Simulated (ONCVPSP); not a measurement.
# An ONCV potential for nickel, from input to tests

Aim: build the potential from the settings below, then test how well it stands in for the atom: other configurations, scattering, ghost states and the plane-wave cutoff that it needs.

Method: ONCVPSP 4.0.1.1 (patched build), PBE, scalar-relativistic.

### 1 Starting point

Typed settings, in words:

| Quantity | Value |
| --- | --- |
| element | nickel (Ni, Z = 28) |
| type | optimised norm-conserving Vanderbilt (ONCV) |
| frozen core | [Ne] |
| valence charge | 18 |
| reference configuration | 3s2 3p6 3d8 4s2 |
| partial waves | 3s+4s: rc 1.10 bohr, ncon 4, nbas 9, qcut 10.2 1/bohr, 2 projectors; 3p: rc 1.20 bohr, ncon 4, nbas 8, qcut 14.7 1/bohr, 2 projectors, debl 1.4 Ha; 3d: rc 0.80 bohr, ncon 4, nbas 8, qcut 13.6 1/bohr, 2 projectors, debl 2.9 Ha |
| local potential | polynomial inside 0.80 bohr (lpopt 5, dvloc0 2 Ha) |
| core correction | Teter function, fcfact 2.5, rcfact 1.3 |

An earlier all-electron run gives the scale for the radii.

All-electron outer shells of the reference configuration (PBE, scalar-relativistic, ld1.x):

```csv
shell,level (eV),outermost node (bohr),outermost maximum (bohr)
2p,-844.68,–,0.16
3s,-111.06,0.30,0.64
3p,-71.39,0.27,0.65
3d,-8.87,–,0.63
4s,-5.64,0.92,2.24
4p,-1.22,1.00,3.17
```

### 2 Generation

File Ni.dat:

```
# ATOM AND REFERENCE CONFIGURATION
# atsym  z   nc   nv     iexc    psfile
  Ni 28.00    3    4        4      upf
#
#   n    l    f
    1    0    2.00
    2    0    2.00
    2    1    6.00
    3    0    2.00
    3    1    6.00
    3    2    8.00
    4    0    2.00
#
# PSEUDOPOTENTIAL AND OPTIMIZATION
# lmax
    2
#
#   l,   rc,      ep,       ncon, nbas, qcut
    0    1.10    0.00    4    9   10.20
    1    1.20    0.00    4    8   14.70
    2    0.80    0.00    4    8   13.60
#
# LOCAL POTENTIAL
# lloc, lpopt,  rc(5),   dvloc0
    4    5    0.80    2.00
#
# VANDERBILT-KLEINMAN-BYLANDER PROJECTORs
# l, nproj, debl
    0    2    0.90
    1    2    1.40
    2    2    2.90
#
# MODEL CORE CHARGE
# icmod, fcfact, rcfact
    3    2.50    1.30
#
# LOG DERIVATIVE ANALYSIS
# epsh1, epsh2, depsh
   -6.00    5.00    0.04
#
# OUTPUT GRID
# rlmax, drl
    6.00    0.01
#
# TEST CONFIGURATIONS
# ncnf
    4
# nvcnf
#   n    l    f
    4
    3    0    2.00
    3    1    6.00
    3    2    8.00
    4    0    1.00
#
    4
    3    0    2.00
    3    1    6.00
    3    2    8.00
    4    0    0.00
#
    4
    3    0    2.00
    3    1    6.00
    3    2    7.00
    4    0    0.00
#
    4
    3    0    2.00
    3    1    6.00
    3    2    7.00
    4    0    2.00
#
```

Launch:

```sh
$ oncvpsp.x < Ni.dat > Ni.out
```

The output, Ni.out (without the consistency checks and plot data):

```text
ONCVPSP  (Optimized Norm-Conservinng Vanderbilt PSeudopotential)
scalar-relativistic version 4.0.1.1, modified

#   n    l    f        energy (Ha)
    1    0    2.00    -3.0179302E+02
    2    0    2.00    -3.6081658E+01
    2    1    6.00    -3.1041524E+01
    3    0    2.00    -4.0813551E+00
    3    1    6.00    -2.6234603E+00
    3    2    8.00    -3.2611809E-01
    4    0    2.00    -2.0737762E-01

Reference configufation results
  iterations    31
  all-electron total energy (Ha)   -1.52053716D+03

Begin loop to  construct optimized pseudo wave functions
and semi-local pseudopoentials for all angular momenta

Calculating optimized projector #   1

 for l=   0

    Fraction of norm inside rc  0.897007
    Optimizing pswf for qcut=  10.22 a_B^-1,  ecut=  52.20 Ha
    Residual kinetic energy error=  2.48D-05 Ha

    Energy error per electron        Cutoff
         Ha          eV             Ha
         0.01000     0.27211       31.04
         0.00100     0.02721       40.50
         0.00010     0.00272       47.49
         0.00001     0.00027       95.88

Calculating optimized projector #   2

 for l=   0

    Fraction of norm inside rc  0.029163
    Optimizing pswf for qcut=  10.22 a_B^-1,  ecut=  52.20 Ha
    Residual kinetic energy error=  7.65D-06 Ha

    Energy error per electron        Cutoff
         Ha          eV             Ha
         0.01000     0.27211       12.21
         0.00100     0.02721       33.88
         0.00010     0.00272       43.60
         0.00001     0.00027       51.57

WARNING wellstate: negative energy specified for n= 4 l=  1
WARNING scattering state with energy  0.25000000
WARNING will be used for the first projector

   Wellstate for l =  1  n =  4
     eigenvalue =   0.2500
     asymptotic potential =   0.7500
     half-point radius =  3.1267

Calculating optimized projector #   1

 for l=   1

    Fraction of norm inside rc  0.901668
    Optimizing pswf for qcut=  14.69 a_B^-1,  ecut= 107.87 Ha
    Residual kinetic energy error=  8.73D-09 Ha

    Energy error per electron        Cutoff
         Ha          eV             Ha
         0.01000     0.27211       34.45
         0.00100     0.02721       44.97
         0.00010     0.00272       54.72
         0.00001     0.00027       63.40

Calculating optimized projector #   2

 for l=   1

    Fraction of norm inside rc  0.047722
    Optimizing pswf for qcut=  14.69 a_B^-1,  ecut= 107.87 Ha
    Residual kinetic energy error=  5.07D-10 Ha

    Energy error per electron        Cutoff
         Ha          eV             Ha
         0.01000     0.27211       24.93
         0.00100     0.02721       35.62
         0.00010     0.00272       45.09
         0.00001     0.00027       53.03

   Wellstate for l =  2  n =  5
     eigenvalue =   2.5739
     asymptotic potential =   3.0739
     half-point radius =  3.0414

Calculating optimized projector #   1

 for l=   2

    Fraction of norm inside rc  0.448617
    Optimizing pswf for qcut=  13.61 a_B^-1,  ecut=  92.65 Ha
    Residual kinetic energy error=  4.61D-03 Ha

    Energy error per electron        Cutoff
         Ha          eV             Ha
         0.01000     0.27211       85.61
         0.00100     0.02721      222.55
         0.00010     0.00272      367.93
         0.00001     0.00027      491.95

Calculating optimized projector #   2

 for l=   2

    Fraction of norm inside rc  0.054511
    Optimizing pswf for qcut=  13.61 a_B^-1,  ecut=  92.65 Ha
    Residual kinetic energy error=  1.66D-03 Ha

    Energy error per electron        Cutoff
         Ha          eV             Ha
         0.01000     0.27211       77.00
         0.00100     0.02721       96.94
         0.00010     0.00272      170.32
         0.00001     0.00027      348.32

Construct Vanderbilt / Kleinmman-Bylander projectors

B matrix Hermiticity error, ll=   0
   1   2    4.2451E-04

  Orthonormal projector coefficients  1.7503E+01  2.6306E+00

B matrix Hermiticity error, ll=   1
   1   2    3.4194E-04

  Orthonormal projector coefficients  5.5410E+00  7.3090E-01

B matrix Hermiticity error, ll=   2
   1   2   -3.3427E-04

  Orthonormal projector coefficients -2.1171E+01 -8.5806E+00

Model core correction analysis
  based on d2Exc/dn_idn_j

d2excae - all-electron derivatives

   -4.366262D-02   -4.047965D-02   -2.932659D-02   -1.880464D-03
   -4.047985D-02   -3.883720D-02   -2.894607D-02   -2.235711D-03
   -2.932700D-02   -2.894630D-02   -2.657990D-02   -6.554948D-03
   -1.880311D-03   -2.235406D-03   -6.553522D-03   -3.205955D-02

d2excps - pseudofunction derivatives with no core correction

   -4.651988D-02   -4.147262D-02   -3.223936D-02   -2.149124D-03
   -4.147313D-02   -3.972468D-02   -3.199515D-02   -2.308818D-03
   -3.224002D-02   -3.199532D-02   -2.858195D-02   -6.690737D-03
   -2.148744D-03   -2.308512D-03   -6.689314D-03   -3.207859D-02

rms 2nd derivative error    1.779885E-03

rmatch, rhocmatch    0.3625   72.7683

Teter function model core charge with specified parameters

d2excps - pseudofunction derivatives with core correction

   -4.126019D-02   -3.948390D-02   -3.126935D-02   -1.802130D-03
   -3.948393D-02   -3.858458D-02   -3.124895D-02   -2.176957D-03
   -3.126955D-02   -3.124913D-02   -2.798100D-02   -6.627808D-03
   -1.801962D-03   -2.176647D-03   -6.626386D-03   -3.205595D-02

rms 2nd derivative error    1.322068E-03

Pseudoatom total energy -170.096066

Diagnostic tests using Vanderbilt-Kleinman-Bylander pseudopotentials
  1 or more projectors used as specified by nproj input data

   l    rcore       rmatch      e in        delta e   norm test  slope test

   0   1.1027788   1.1362616  -4.0813551   0.0000003   1.0002120   1.0002117
   0   1.1027788   1.1362616  -0.2073776   0.0000087   1.0000757   1.0000636

   1   1.2063078   1.2429339  -2.6234603   0.0000062   1.0001804   1.0001942
   1   1.2063078   1.2429339   0.2500000   0.0000578   1.0003593   1.0003593

   2   0.8031477   0.8275330  -0.3261181   0.0000320   1.0001493   1.0001277
   2   0.8031477   0.8275330   2.5738819  -0.0000178   1.0004566   1.0004566

 Testing for bound ghosts
   n   l    E NL Schr. Eq   E Basis Diag.   E Cutoff

   1   0       -4.081355       -4.081341    287.67
   2   0       -0.207369        0.079356    287.67

   2   1       -2.623454       -2.623425    208.72

   3   2       -0.326086       -0.262028    532.86

 Testing for highly-localized positive-energy ghosts
       l    <radius>/rc     E Basis Diag.   E Cutoff

Test configuration 0

   n   l     f        eae           eps        diff
   1   0  2.0000 -301.79302479
   2   0  2.0000  -36.08165790
   2   1  6.0000  -31.04152425
   3   0  2.0000   -4.08135507   -4.08135479    2.75D-07
   3   1  6.0000   -2.62346029   -2.62345406    6.23D-06
   3   2  8.0000   -0.32611809   -0.32608613    3.20D-05
   4   0  2.0000   -0.20737762   -0.20736893    8.69D-06

    Total energies and differences
      AE_ref= -1.52053716D+03  AE_tst= -1.52053716D+03  dif=  0.00D+00
      PS_ref= -1.70096066D+02  PS_tst= -1.70096066D+02  dif=  1.19D-12
      PSP excitation error= -1.19D-12

Test configuration 1

   n   l     f        eae           eps        diff
   1   0  2.0000 -302.12970706
   2   0  2.0000  -36.41105929
   2   1  6.0000  -31.37153017
   3   0  2.0000   -4.41610021   -4.41591342    1.87D-04
   3   1  6.0000   -2.95872329   -2.95853705    1.86D-04
   3   2  8.0000   -0.65871516   -0.65874530   -3.01D-05
   4   0  1.0000   -0.48450941   -0.48446743    4.20D-05

    Total energies and differences
      AE_ref= -1.52053716D+03  AE_tst= -1.52019455D+03  dif=  3.43D-01
      PS_ref= -1.70096066D+02  PS_tst= -1.69753442D+02  dif=  3.43D-01
      PSP excitation error= -1.30D-05

Test configuration 2

   n   l     f        eae           eps        diff
   1   0  2.0000 -302.52322818
   2   0  2.0000  -36.79354193
   2   1  6.0000  -31.75492161
   3   0  2.0000   -4.80484065   -4.80445348    3.87D-04
   3   1  6.0000   -3.34774717   -3.34733028    4.17D-04
   3   2  8.0000   -1.04241554   -1.04255455   -1.39D-04

    Total energies and differences
      AE_ref= -1.52053716D+03  AE_tst= -1.51955692D+03  dif=  9.80D-01
      PS_ref= -1.70096066D+02  PS_tst= -1.69115820D+02  dif=  9.80D-01
      PSP excitation error= -4.33D-06

Test configuration 3

   n   l     f        eae           eps        diff
   1   0  2.0000 -303.27509033
   2   0  2.0000  -37.56643301
   2   1  6.0000  -32.52586860
   3   0  2.0000   -5.53382286   -5.53497713   -1.15D-03
   3   1  6.0000   -4.06840434   -4.06889523   -4.91D-04
   3   2  7.0000   -1.72953876   -1.72941879    1.20D-04

    Total energies and differences
      AE_ref= -1.52053716D+03  AE_tst= -1.51818005D+03  dif=  2.36D+00
      PS_ref= -1.70096066D+02  PS_tst= -1.67738803D+02  dif=  2.36D+00
      PSP excitation error= -1.48D-04

Test configuration 4

   n   l     f        eae           eps        diff
   1   0  2.0000 -302.39571931
   2   0  2.0000  -36.70881739
   2   1  6.0000  -31.66642388
   3   0  2.0000   -4.67362219   -4.67461005   -9.88D-04
   3   1  6.0000   -3.20901234   -3.20963834   -6.26D-04
   3   2  7.0000   -0.88201478   -0.88151274    5.02D-04
   4   0  2.0000   -0.55095517   -0.55102275   -6.76D-05

    Total energies and differences
      AE_ref= -1.52053716D+03  AE_tst= -1.51994477D+03  dif=  5.92D-01
      PS_ref= -1.70096066D+02  PS_tst= -1.69503851D+02  dif=  5.92D-01
      PSP excitation error=  1.77D-04
```

It took 6 s on 1 thread of Neoverse-N1, shared host.

The projector energies used in the p channel were -2.623, 0.250 Ha; the program set a typed value aside.

Partial waves on a coarse radial grid (AE all-electron, PS pseudo):

```csv
r (bohr),3s AE,3s PS,3p AE,3p PS
0.060,0.1294,0.1359,-0.3848,0.0304
0.120,-0.5255,0.2742,-0.6378,0.1179
0.180,-0.6821,0.4159,-0.5254,0.2520
0.240,-0.4282,0.5601,-0.2013,0.4174
0.300,-0.0002,0.7036,0.1834,0.5963
0.360,0.4349,0.8411,0.5375,0.7708
0.420,0.7952,0.9659,0.8203,0.9256
0.480,1.0538,1.0707,1.0220,1.0495
0.540,1.2126,1.1492,1.1475,1.1362
0.600,1.2873,1.1967,1.2095,1.1846
0.660,1.2963,1.2112,1.2214,1.1967
0.720,1.2590,1.1943,1.1971,1.1780
0.780,1.1910,1.1495,1.1477,1.1351
0.840,1.1046,1.0826,1.0822,1.0749
0.900,1.0090,0.9999,1.0075,1.0037
0.960,0.9107,0.9081,0.9285,0.9267
1.020,0.8142,0.8137,0.8488,0.8481
1.080,0.7223,0.7222,0.7710,0.7707
1.140,0.6368,0.6366,0.6966,0.6964
1.200,0.5584,0.5583,0.6266,0.6265
1.260,0.4875,0.4874,0.5616,0.5615
1.320,0.4241,0.4240,0.5018,0.5017
1.380,0.3677,0.3676,0.4472,0.4471
1.440,0.3179,0.3179,0.3976,0.3976
1.500,0.2743,0.2742,0.3529,0.3529
1.560,0.2362,0.2361,0.3127,0.3127
```

Densities times 4π (e/bohr³); a dash where the program caps the true core:

```csv
r (bohr),pseudo valence,true core,model core
0.060,12.56,–,172.8
0.180,28.8,–,113.9
0.300,58.71,200.2,47.75
0.420,74.86,27.81,11.54
0.540,65.37,3.539,1.256
0.660,45.02,0.4331,0.01926
0.780,28.87,0.05261,0.003802
0.900,17.65,0.006389,0.0002872
1.020,10.52,0.0007813,0.0001699
1.140,6.301,9.744e-05,1.624e-05
1.260,3.873,1.229e-05,1.742e-05
1.380,2.47,1.579e-06,1.661e-06
1.500,1.646,2e-07,0
```

### 3 Transferability, from the output's test configurations

The tests as a table, with energies relative to 3s2 3p6 3d8 4s2.

```csv
valence configuration,charge,ΔE all-electron (eV),error AE − PS (meV)
3s2 3p6 3d8 4s1,+1,9.323,-0.4
3s2 3p6 3d8 4s0,+2,26.674,-0.1
3s2 3p6 3d7 4s0,+3,64.140,-4.0
3s2 3p6 3d7 4s2,+1,16.120,+4.8
```

### 4 Logarithmic derivatives

Taken from the files of the generation run. The phase is arctan(r·R′/R) of the radial function R, unwrapped, with energies in Ha. A pole is an energy at which the radial function vanishes at the test radius. The pseudo phase is shifted by a multiple of π to meet the all-electron one at the reference energy. Levels narrower than the energy grid can be missing from the poles. The last column is the largest difference on the grid between −0.5 and +0.5 Ha.

```tsv
channel	radius (bohr)	reference (Ha)	poles AE	poles PS	window around the reference with phases within 0.05 rad (Ha)	largest difference near zero (rad)
s	1.12	-0.21	-2.71	-2.71	the whole range	0.000
p	1.22	-2.62	-1.67	-1.67	the whole range	0.000
d	0.81	-0.33	4.57	4.57	the whole range	0.000
```

Phases (rad) along the scan:

| E (Ha) | s AE | s PS | p AE | p PS |
| --- | --- | --- | --- | --- |
| -5.96 | 0.460 | 0.460 | 1.133 | 1.133 |
| -5.40 | -0.161 | -0.161 | 1.059 | 1.059 |
| -4.84 | -0.828 | -0.828 | 0.935 | 0.935 |
| -4.28 | -1.200 | -1.200 | 0.686 | 0.686 |
| -3.72 | -1.392 | -1.392 | 0.085 | 0.085 |
| -3.16 | -1.506 | -1.506 | -0.816 | -0.816 |
| -2.60 | -1.585 | -1.585 | -1.282 | -1.282 |
| -2.04 | -1.645 | -1.645 | -1.488 | -1.488 |
| -1.48 | -1.696 | -1.696 | -1.606 | -1.606 |
| -0.92 | -1.744 | -1.744 | -1.690 | -1.690 |
| -0.36 | -1.790 | -1.790 | -1.760 | -1.760 |
| 0.20 | -1.840 | -1.840 | -1.829 | -1.829 |
| 0.76 | -1.896 | -1.896 | -1.906 | -1.906 |
| 1.32 | -1.962 | -1.962 | -1.999 | -1.999 |
| 1.88 | -2.047 | -2.047 | -2.127 | -2.127 |
| 2.44 | -2.160 | -2.160 | -2.317 | -2.317 |
| 3.00 | -2.320 | -2.321 | -2.618 | -2.618 |
| 3.56 | -2.554 | -2.557 | -3.066 | -3.067 |
| 4.12 | -2.889 | -2.895 | -3.554 | -3.555 |
| 4.68 | -3.295 | -3.305 | -3.915 | -3.916 |

### 5 Convergence and ghost test

From the same output: the cutoffs (Ha) at which the residual kinetic energy of the hardest occupied pseudo-wave falls to 1 and 0.1 mHa per electron are 223 Ha and 368 Ha.

The program's own ghost test: no bound ghost flagged; no localised positive-energy state flagged.

Cutoff (Ha) at which the first wave of each channel reaches a given error (Ha per electron):

```
  error     s     p      d
1.0e-02  31.0  34.5   85.6
3.2e-03  36.2  39.7   99.0
1.0e-03  40.5  45.0  222.6
3.2e-04  44.1  50.0  338.5
1.0e-04  47.5  54.7  367.9
3.2e-05  51.9  59.3  395.5
1.0e-05  95.9  63.4  491.9
```

### 6 Results

```
                                                quantity                          value
  cutoffs for 1 and 0.1 mHa per electron, occupied waves              223 Ha and 368 Ha
                                            bound ghosts                     none found
                                          GHOST(+) flags             none at low energy
                            largest test error (AE − PS)  +4.8 meV, for 3s2 3p6 3d7 4s2
largest phase difference near zero energy, channels read                      0.000 rad
 rms error of d²Exc/dn², without and with the model core              1.78 and 1.32 mHa
                 projector energies reset by the program            p: -2.623, 0.250 Ha
```

In words: By total energies transferability is very good: the largest error is 4.8 meV on 16.1 eV, for 3s2 3p6 3d7 4s2. The potential is very hard: the looser tolerance needs 223 Ha. At the looser tolerance the 3d wave is the slowest; 3p needs 45 Ha. The program's ghost test flags no bound state. Near zero energy the phases of the channels with partial waves agree within 0.001 rad. All of this concerns the isolated atom, not yet a solid.
